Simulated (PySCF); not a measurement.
# H3Sb (SbH3): CISD/SBKJC (core potential)

What is the energy change on altering one bond length of H3Sb (SbH3) at CISD/SBKJC (core potential)? 

The calculation is run with PySCF 2.14.0.

### 1 The structure to begin with

H3Sb: 4 atoms, total charge 0, spin state singlet. As SMILES, `[H][Sb]([H])[H]`. Geometry: a GFN2-xTB relaxation, a rough one for these elements and not checked as a minimum.

Bond lengths: Sb1–H2 1.686 Å, Sb1–H3 1.685 Å, Sb1–H4 1.686 Å. Angles: H2–Sb1–H3 88.9°, H2–Sb1–H4 88.6°, H3–Sb1–H4 88.8°.

### 2 The energy at CISD/SBKJC (core potential)

input.py

```python
from pyscf import gto, ci

molecule = gto.Mole()
molecule.atom = '''
Sb    -0.010186     0.013152     1.408432
H      2.575338    -0.058506    -0.450511
H     -1.240889     2.250928    -0.494012
H     -1.324263    -2.205575    -0.463909
'''
molecule.max_memory = 1860
molecule.basis = 'sbkjc'
molecule.ecp = {'Sb': 'sbkjc'}
molecule.unit = 'bohr'
molecule.charge = 0
molecule.verbose = 3
molecule.build()

mf = molecule.RHF()
mf.conv_tol = 1e-10
mf.kernel()
if not mf.converged:
    mf = mf.newton().run(mf.mo_coeff, mf.mo_occ)

cisd = ci.CISD(mf)
cisd.kernel()
energy = cisd.e_tot
print('Final energy', energy)
```

Command:

```bash
$ OMP_NUM_THREADS=1 python input.py
```

Standard output:

```text
converged SCF energy = -6.96387390449992
E(RCISD) = -7.033925995393933  E_corr = -0.0700520908940101
Final energy -7.0339259953939335
```

Wall time 0.56 s (1 thread of Arm Neoverse V2, shared host); peak memory 0.12 GiB.

### 3 The distorted shape, same level

calc.py

```python
from pyscf import gto, scf, ci

system = gto.M(
    atom='''
Sb    -0.279058     0.014545     0.942072
H      1.362810    -0.030960    -0.238400
H     -0.930318     1.198725    -0.064658
H     -0.974438    -1.159555    -0.048728
''',
    ecp={'Sb': 'sbkjc'},
    basis='sbkjc',
    spin=0,
    max_memory=1860,
    charge=0,
    verbose=3,
)

myscf = scf.RHF(system)
myscf.conv_tol = 1e-10
myscf.kernel()
if not myscf.converged:
    myscf = myscf.newton().run(myscf.mo_coeff, myscf.mo_occ)

cisd = ci.CISD(myscf)
cisd.kernel()
energy = cisd.e_tot
print(f'total energy: {energy:.8f} hartree')
```

Command:

```bash
$ OMP_NUM_THREADS=1 python calc.py
```

Standard output:

```text
converged SCF energy = -6.94487077718524
E(RCISD) = -7.021651988580297  E_corr = -0.07678121139505585
total energy: -7.02165199 hartree
```

Run time: 0.52 s. Hardware: 1 thread of Arm Neoverse V2, shared host; peak memory 0.12 GiB.

### 4 Outcome

At CISD/SBKJC (core potential):

```
                                                          quantity        value
                                         first shape: total energy  -7.03393 Eh
                 first shape: dipole moment (Hartree–Fock density)       0.28 D
                  first shape: HOMO energy (Hartree–Fock orbitals)     -9.88 eV
                  first shape: LUMO energy (Hartree–Fock orbitals)      2.92 eV
                first shape: HOMO–LUMO gap (Hartree–Fock orbitals)     12.81 eV
                                   first shape: correlation energy    -70.1 mEh
                                     distorted shape: total energy  -7.02165 Eh
             distorted shape: dipole moment (Hartree–Fock density)       0.73 D
              distorted shape: HOMO energy (Hartree–Fock orbitals)     -9.93 eV
              distorted shape: LUMO energy (Hartree–Fock orbitals)      2.06 eV
            distorted shape: HOMO–LUMO gap (Hartree–Fock orbitals)     11.99 eV
                               distorted shape: correlation energy    -76.8 mEh
energy change with the Sb1–H2 bond stretched from 1.686 to 2.023 Å     0.334 eV
```

What this shows: With the Sb1–H2 bond stretched from 1.686 to 2.023 Å the energy rises by 0.33 eV (32.2 kJ/mol). The first shape isn't relaxed at this level, so the change isn't measured from a minimum.
